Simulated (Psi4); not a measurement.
# SnTe (SMILES [Sn][Te]): BHLYP/def2-TZVPPD (core potential)

Aim: the vertical electron affinity of SnTe at BHLYP/def2-TZVPPD (core potential), from 2 runs. 

The calculation is run with Psi4 1.11.

2 further runs of the same task are left out: 2 set aside as unsound or not needed.

## (1) The system as given

SnTe: 2 atoms, total charge 0, spin state singlet. SMILES: `[Sn][Te]`. Geometry: relaxed at PBE0-D4/def2-TZVP.

Bond lengths: Sn1–Te2 2.518 Å.

## (2) Energy and gradient at BHLYP/def2-TZVPPD (core potential)

Input file snte.py:

```python
import psi4

psi4.set_memory(2200000000)
psi4.set_num_threads(1)
psi4.set_output_file('psi4.out', False)

m = psi4.geometry("""
0 1
Sn     0.00000000     0.00000000     0.01783901
Te     0.00000000     0.00000000     4.77596153
units au
symmetry c1
no_reorient
no_com
""")

options = {'basis': 'def2-TZVPPD', 'reference': 'rks', 'puream': True, 'e_convergence': 1e-09, 'd_convergence': 1e-08, 'scf_type': 'pk', 'dft_radial_points': 99, 'dft_spherical_points': 590}
psi4.set_options(options)

e, wfn = psi4.gradient("bhhlyp", return_wfn=True)
psi4.oeprop(wfn, "MAYER_INDICES", "QUADRUPOLE", "WIBERG_LOWDIN_INDICES", title="BHHLYP")
print('gradient / Eh bohr^-1')
print(e.np.round(6))
print(f'energy = {wfn.energy():.10f} Eh')
```

Launch:

```bash
$ python snte.py
```

psi4.out:

```text
[...]
    !!!  WARNING: ECP capability is in beta. Please check occupations closely.  !!!
[...]
  Running in c1 symmetry.
[...]
  Nuclear repulsion =  110.968138752341346
[...]
  Multiplicity = 1
[...]
  Nalpha       = 23
  Nbeta        = 23
[...]
    Number of basis functions: 115
[...]
   @RKS iter   1:  -481.30614057761477   -2.07182e+00   1.14805e-02 ADIIS/DIIS
[...]
   @RKS iter  14:  -482.25703974715094   -2.78533e-12   1.69722e-09 DIIS
[...]
    Orbital Energies [Eh]
    ---------------------
    Doubly Occupied:
       1A     -6.570526     2A     -5.420013     3A     -4.638408
       4A     -4.637919     5A     -4.637919     6A     -3.704006
       7A     -3.704006     8A     -3.695957     9A     -1.707561
      10A     -1.705807    11A     -1.705807    12A     -1.705033
      13A     -1.705032    14A     -1.166945    15A     -1.166945
      16A     -1.160680    17A     -1.159803    18A     -1.159803
      19A     -0.677879    20A     -0.476567    21A     -0.284301
      22A     -0.270285    23A     -0.270285
[...]
  @RKS Final Energy:  -482.25703974715094
   => Energetics <=
    Nuclear Repulsion Energy =            110.9681387523413463
    One-Electron Energy =               -1065.4551253280540095
    Two-Electron Energy =                 492.5154455553398520
    DFT Exchange-Correlation Energy =     -20.2854987267781617
    Empirical Dispersion Energy =           0.0000000000000000
    VV10 Nonlocal Energy =                  0.0000000000000000
    Total Energy =                       -482.2570397471509409
[...]
  -Total Gradient:
     Atom            X                  Y                   Z
    ------   -----------------  -----------------  -----------------
       1        0.000000000270     0.000000000880    -0.002444604920
       2       -0.000000000270    -0.000000000880     0.002445926562
[...]
 Multipole Moments:
 ------------------------------------------------------------------------------------
     Multipole            Electronic (a.u.)      Nuclear  (a.u.)        Total (a.u.)
 ------------------------------------------------------------------------------------
 L = 1.  Multiply by 2.5417464519 to convert [e a0] to [Debye]
 Dipole X            :         -0.0000000            0.0000000           -0.0000000
 Dipole Y            :         -0.0000000            0.0000000           -0.0000000
 Dipole Z            :       -116.1085789          115.0155349           -1.0930440
 Magnitude           :                                                    1.0930440
 L = 2.  Multiply by 1.3450342976 to convert [e a0^2] to [Debye ang]
 Quadrupole XX       :        -38.1670317            0.0000000          -38.1670317
 Quadrupole XY       :          0.0000001            0.0000000            0.0000001
[...]
```

On the terminal:

```text
gradient / Eh bohr^-1
[[ 0.        0.       -0.002445]
 [-0.       -0.        0.002446]]
energy = -482.2570397472 Eh
```

Run time: 25 s. Hardware: 1 thread of AMD EPYC 7R43 (Zen 3), shared host; peak memory 0.69 GiB.

## (3) The doublet anion, same level

Input file job.json:

```json
{
 "schema_name": "qcschema_input",
 "schema_version": 1,
 "molecule": {
  "schema_name": "qcschema_molecule",
  "schema_version": 2,
  "symbols": ["Sn", "Te"],
  "geometry": [0.0, 0.0, 0.01783901, 0.0, 0.0, 4.77596153],
  "molecular_charge": -1,
  "molecular_multiplicity": 2,
  "fix_symmetry": "c1"
 },
 "driver": "gradient",
 "model": {
  "method": "bhhlyp",
  "basis": "def2-TZVPPD"
 },
 "keywords": {
  "reference": "uks",
  "puream": true,
  "e_convergence": 1e-09,
  "d_convergence": 1e-08,
  "scf_type": "pk",
  "dft_radial_points": 99,
  "dft_spherical_points": 590,
  "maxiter": 100,
  "scf_properties": ["MAYER_INDICES", "WIBERG_LOWDIN_INDICES", "LOWDIN_CHARGES"]
 }
}
```

Launch:

```bash
$ psi4 --qcschema job.json -n 1 --memory 2200MB
```

stdout:

```text
[...]
    !!!  WARNING: ECP capability is in beta. Please check occupations closely.  !!!
[...]
  Running in c1 symmetry.
[...]
  Nuclear repulsion =  110.968138752341318
[...]
  Multiplicity = 2
[...]
  Nalpha       = 24
  Nbeta        = 23
[...]
    Number of basis functions: 115
[...]
   @UKS iter   1:  -481.16624023573900   -2.05421e+00   1.24202e-02 ADIIS/DIIS
[...]
   @UKS iter  17:  -482.29331117722114   -3.42197e-11   6.55331e-09 DIIS
[...]
   @S^2 Observed:                7.562760090E-01
[...]
    Orbital Energies [Eh]
    ---------------------
    Alpha Occupied:
       1A     -6.374224     2A     -5.203907     3A     -4.443184
       4A     -4.442505     5A     -4.439974     6A     -3.489549
       7A     -3.484338     8A     -3.482175     9A     -1.512872
      10A     -1.511527    11A     -1.508921    12A     -1.507969
      13A     -1.507489    14A     -0.951715    15A     -0.948921
      16A     -0.948344    17A     -0.944774    18A     -0.942363
      19A     -0.488749    20A     -0.290885    21A     -0.100127
      22A     -0.097510    23A     -0.088201    24A     -0.000048
    Alpha Virtual:
      25A      0.103511    26A      0.137600    27A      0.139645
[...]
  @UKS Final Energy:  -482.29331117722114
   => Energetics <=
    Nuclear Repulsion Energy =            110.9681387523413179
    One-Electron Energy =               -1074.7805893943800584
    Two-Electron Energy =                 501.9132140911714259
    DFT Exchange-Correlation Energy =     -20.3940746263538770
    Empirical Dispersion Energy =           0.0000000000000000
    VV10 Nonlocal Energy =                  0.0000000000000000
    Total Energy =                       -482.2933111772211419
[...]
 Multipole Moments:
 ------------------------------------------------------------------------------------
     Multipole            Electronic (a.u.)      Nuclear  (a.u.)        Total (a.u.)
 ------------------------------------------------------------------------------------
 L = 1.  Multiply by 2.5417464519 to convert [e a0] to [Debye]
 Dipole X            :         -0.0000002            0.0000000           -0.0000002
 Dipole Y            :         -0.0000016            0.0000000           -0.0000016
 Dipole Z            :         -0.6717016            0.3755312           -0.2961704
 Magnitude           :                                                    0.2961704
[...]
  -Total Gradient:
     Atom            X                  Y                   Z
    ------   -----------------  -----------------  -----------------
       1        0.000000001698     0.000000008904     0.032606436666
       2       -0.000000001698    -0.000000008905    -0.032606426799
[...]
```

The result, in JSON:

```text
{
 "driver": "gradient",
 "model": {
  "method": "bhhlyp",
  "basis": "def2-TZVPPD"
 },
 "success": true,
 "return_result": [1.6982931009936434e-09, 8.90441826547164e-09, 0.03260643666622748, -1.6982333140280498e-09, -8.904948333834156e-09, -0.032606426798834104],
 "properties": {
  "calcinfo_nbasis": 115,
  "calcinfo_nmo": 115,
  "calcinfo_nalpha": 24,
  "calcinfo_nbeta": 23,
  "calcinfo_natom": 2,
  "nuclear_repulsion_energy": 110.96813875234132,
  "return_energy": -482.29331117722114,
  "return_gradient": [1.6982931009936434e-09, 8.90441826547164e-09, 0.03260643666622748, -1.6982333140280498e-09, -8.904948333834156e-09, -0.032606426798834104],
  "scf_one_electron_energy": -1074.78058939438,
  "scf_two_electron_energy": 501.9132140911714,
  "scf_xc_energy": -20.394074626353877,
  "scf_dipole_moment": [-1.7040508207410594e-07, -1.5599521571146348e-06, -0.29617043035332524],
  "scf_total_energy": -482.29331117722114,
  "scf_total_gradient": [1.6982931009936434e-09, 8.90441826547164e-09, 0.03260643666622748, -1.6982333140280498e-09, -8.904948333834156e-09, -0.032606426798834104],
  "scf_iterations": 17
 }
}
```

Run time: 31 s. Hardware: 1 thread of AMD EPYC 7R43 (Zen 3), shared host; peak memory 0.69 GiB.

## (4) What came out

At BHLYP/def2-TZVPPD (core potential):

| quantity | value |
| --- | --- |
| singlet SnTe: total energy | -482.25704 Eh |
| singlet SnTe: dipole moment | 2.78 D |
| singlet SnTe: HOMO energy | -7.35 eV |
| singlet SnTe: LUMO energy | -1.98 eV |
| singlet SnTe: HOMO–LUMO gap | 5.37 eV |
| singlet SnTe: largest force on an atom | 0.126 eV/Å |
| doublet anion: total energy | -482.29331 Eh |
| doublet anion: HOMO energy (highest over α and β) | 0.00 eV |
| doublet anion: LUMO energy (lowest over α and β) | 2.82 eV |
| doublet anion: ⟨S²⟩ | 0.756 |
| doublet anion: largest force on an atom | 1.677 eV/Å |
| vertical electron affinity (to the doublet anion) | 0.987 eV |

In words: At fixed nuclei the extra electron is bound by 0.99 eV (22.8 kcal/mol).
